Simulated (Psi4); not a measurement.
# CH2F3Si (SMILES [CH2][Si](F)(F)F) at UMP2/def2-SVP

What is the energy change on altering one bond length of CH2F3Si at UMP2/def2-SVP? 

The calculation is run with Psi4 1.11.

2 further runs of the same task are left out: 2 set aside as unsound or not needed.

## Step 1: The molecule

The species is CH2F3Si (7 atoms), meant as a doublet with charge 0. As SMILES, `[CH2][Si](F)(F)F`. The shape is that of a PBE0-D4/def2-TZVP optimisation.

Bond lengths: C1–Si2 1.812 Å, Si2–F3 1.577 Å, Si2–F4 1.578 Å, Si2–F5 1.577 Å, C1–H6 1.084 Å, C1–H7 1.084 Å. Angles: C1–Si2–F3 111.1°, C1–Si2–F4 112.7°, C1–Si2–F5 111.2°, F3–Si2–F4 106.8°, F3–Si2–F5 108.2°, F4–Si2–F5 106.7°, Si2–C1–H6 122.2°, Si2–C1–H7 122.2°, H6–C1–H7 115.6°.

## Step 2: A single-point energy at UMP2/def2-SVP

Input file ch2f3si.xyz:

```xyz
7
CH2F3Si
C     -0.691800     0.401700     0.763500
Si     0.442900    -0.260900    -0.483500
F      0.009400     0.178500    -1.934200
F      0.495400    -1.838000    -0.481100
F      1.916900     0.241300    -0.236600
H     -1.731100     0.616200     0.542200
H     -0.380400     0.593100     1.784100
```

Input file run.py:

```python
import numpy as np
from ase.calculators.psi4 import Psi4
from ase.io import read

mol = read('ch2f3si.xyz')
calc = Psi4(atoms=mol, method='mp2', basis='def2-SVP', memory='2200MB', num_threads=1, charge=0, multiplicity=2, label='psi4-calc', reference='uhf')
calc.psi4.set_options({'puream': True, 'e_convergence': 1e-09, 'd_convergence': 1e-08, 'scf_type': 'pk', 'num_frozen_docc': 9, 'mp2_type': 'conv', 'maxiter': 100})
mol.calc = calc

print(f'energy: {mol.get_potential_energy():.6f} eV')
```

Command:

```console
python run.py
```

psi4-calc.dat:

```text
[...]
  Running in c1 symmetry.
[...]
  Nuclear repulsion =  252.903389313826551
[...]
  Multiplicity = 2
[...]
  Nalpha       = 25
  Nbeta        = 24
[...]
    Number of basis functions: 84
[...]
   @UHF iter   1:  -625.99005905808394   -1.08085e+00   5.68160e-03 DIIS/ADIIS
[...]
   @UHF iter  13:  -626.08271753495171   -8.07177e-12   6.48616e-09 DIIS
[...]
   @S^2 Observed:                7.589180069E-01
[...]
    Orbital Energies [Eh]
    ---------------------
    Alpha Occupied:
       1A    -68.892811     2A    -26.305105     3A    -26.304926
       4A    -26.303128     5A    -11.276141     6A     -6.249061
       7A     -4.362712     8A     -4.362697     9A     -4.359515
      10A     -1.612631    11A     -1.582246    12A     -1.580537
      13A     -0.982966    14A     -0.815430    15A     -0.748185
      16A     -0.747360    17A     -0.722556    18A     -0.696396
      19A     -0.695042    20A     -0.669944    21A     -0.667265
      22A     -0.650546    23A     -0.615135    24A     -0.566681
      25A     -0.439162
    Alpha Virtual:
[...]
  @UHF Final Energy:  -626.08271753495171
   => Energetics <=
    Nuclear Repulsion Energy =            252.9033893138265512
    One-Electron Energy =               -1374.1570842170690412
    Two-Electron Energy =                 495.1709773682906643
    Total Energy =                       -626.0827175349517120
  UHF NO Occupations:
  HONO-2 :   23  A 1.9991923
  HONO-1 :   24  A 1.9969374
[...]
 Multipole Moments:
 ------------------------------------------------------------------------------------
     Multipole            Electronic (a.u.)      Nuclear  (a.u.)        Total (a.u.)
 ------------------------------------------------------------------------------------
 L = 1.  Multiply by 2.5417464519 to convert [e a0] to [Debye]
 Dipole X            :          3.1577374           -3.8020410           -0.6443036
 Dipole Y            :         -1.8285982            2.1999371            0.3713389
 Dipole Z            :         -3.4705817            4.1778927            0.7073111
 Magnitude           :                                                    1.0263083
[...]
	SCS-MP2 Total Energy (a.u.)        :  -626.81000327215668
	SOS-MP2 Total Energy (a.u.)        :  -626.79779146486658
	SCSN-MP2 Total Energy (a.u.)       :  -626.43762590436256
[...]
	SOS-PI-MP2 Total Energy (a.u.)     :  -626.85279715178319
[...]
	MP2 Total Energy (a.u.)            :  -626.83442688673688
[...]
```

The script printed:

```text
energy: -17057.033563 eV
```

It took 3.9 s on 1 thread of Intel Xeon 6975P-C (Granite Rapids), shared host; peak memory 0.4 GiB.

## Step 3: The distorted shape at the same level

Input file job.inp:

```
memory 2200 mb

molecule {
  0 2
  C
  Si 1 R2
  F 2 R3 1 A3
  F 2 R4 3 A4 1 D4
  F 2 R5 3 A5 4 D5
  H 1 R6 2 A6 3 D6
  H 1 R7 6 A7 2 D7

  R2 = 1.811516
  R3 = 1.576555
  A3 = 111.05376
  R4 = 1.577975
  A4 = 106.80421
  D4 = 123.20232
  R5 = 1.576655
  A5 = 108.20302
  D5 = 114.51359
  R6 = 1.084033
  A6 = 122.16648
  D6 = 27.94633
  R7 = 1.4093
  A7 = 115.63589
  D7 = -178.96503
  units angstrom
  symmetry c1
  no_reorient
  no_com
}

set {
  reference       uhf
  puream          true
  e_convergence   1e-09
  d_convergence   1e-08
  scf_type        pk
  num_frozen_docc 9
  mp2_type        conv
  maxiter         100
}

energy("mp2/def2-SVP")
```

Command:

```console
psi4 job.inp job.out -n 1
```

job.out:

```text
[...]
  Running in c1 symmetry.
[...]
  Nuclear repulsion =  251.663458524579625
[...]
  Multiplicity = 2
[...]
  Nalpha       = 25
  Nbeta        = 24
[...]
    Number of basis functions: 84
[...]
   @UHF iter   1:  -625.94380131345360   -1.18238e+00   5.65065e-03 DIIS/ADIIS
[...]
   @UHF iter  16:  -626.03983076916779   -1.47793e-12   3.52316e-09 DIIS
[...]
   @S^2 Observed:                7.747745355E-01
[...]
    Orbital Energies [Eh]
    ---------------------
    Alpha Occupied:
       1A    -68.895813     2A    -26.307452     3A    -26.304797
       4A    -26.304224     5A    -11.304139     6A     -6.251776
       7A     -4.365449     8A     -4.365430     9A     -4.362329
      10A     -1.613675    11A     -1.583493    12A     -1.581225
      13A     -0.964089    14A     -0.813577    15A     -0.748964
      16A     -0.748208    17A     -0.720920    18A     -0.696979
      19A     -0.695975    20A     -0.669758    21A     -0.668097
      22A     -0.651471    23A     -0.589054    24A     -0.530581
      25A     -0.444541
    Alpha Virtual:
[...]
  @UHF Final Energy:  -626.03983076916779
   => Energetics <=
    Nuclear Repulsion Energy =            251.6634585245796245
    One-Electron Energy =               -1371.6616680467400329
    Two-Electron Energy =                 493.9583787529924734
    Total Energy =                       -626.0398307691677928
  UHF NO Occupations:
  HONO-2 :   23  A 1.9977460
  HONO-1 :   24  A 1.9906103
[...]
 Multipole Moments:
 ------------------------------------------------------------------------------------
     Multipole            Electronic (a.u.)      Nuclear  (a.u.)        Total (a.u.)
 ------------------------------------------------------------------------------------
 L = 1.  Multiply by 2.5417464519 to convert [e a0] to [Debye]
 Dipole X            :         -0.1157163            0.1010547           -0.0146616
 Dipole Y            :         -0.2614619            0.2411338           -0.0203281
 Dipole Z            :          5.2211063           -6.2262133           -1.0051070
 Magnitude           :                                                    1.0054194
[...]
	SCS-MP2 Total Energy (a.u.)        :  -626.76997410999741
	SOS-MP2 Total Energy (a.u.)        :  -626.70270782471050
	SCSN-MP2 Total Energy (a.u.)       :  -626.39499675548211
[...]
	SOS-PI-MP2 Total Energy (a.u.)     :  -626.81318733396756
[...]
	MP2 Total Energy (a.u.)            :  -626.79402717131381
[...]
```

Run time: 3.9 s. Hardware: 1 thread of Intel Xeon 6975P-C (Granite Rapids), shared host; peak memory 0.4 GiB.

## Step 4: Results

Level: UMP2/def2-SVP, 9 core orbitals frozen.

```
                                                                   quantity          value
                                                  first shape: total energy  -626.83443 Eh
    first shape: HOMO energy (Hartree–Fock orbitals) (highest over α and β)      -11.95 eV
     first shape: LUMO energy (Hartree–Fock orbitals) (lowest over α and β)        1.60 eV
                   first shape: correlation energy (9 core orbitals frozen)     -751.7 mEh
                             first shape: ⟨S²⟩ of the reference determinant          0.759
                                              distorted shape: total energy  -626.79403 Eh
distorted shape: HOMO energy (Hartree–Fock orbitals) (highest over α and β)      -12.10 eV
 distorted shape: LUMO energy (Hartree–Fock orbitals) (lowest over α and β)        1.62 eV
               distorted shape: correlation energy (9 core orbitals frozen)     -754.2 mEh
                         distorted shape: ⟨S²⟩ of the reference determinant          0.775
          energy change with the C1–H7 bond stretched from 1.084 to 1.409 Å       1.099 eV
```

In words: With the C1–H7 bond stretched from 1.084 to 1.409 Å the energy rises by 1.10 eV (25 kcal/mol). The first shape isn't relaxed at this level, so the change isn't measured from a minimum.
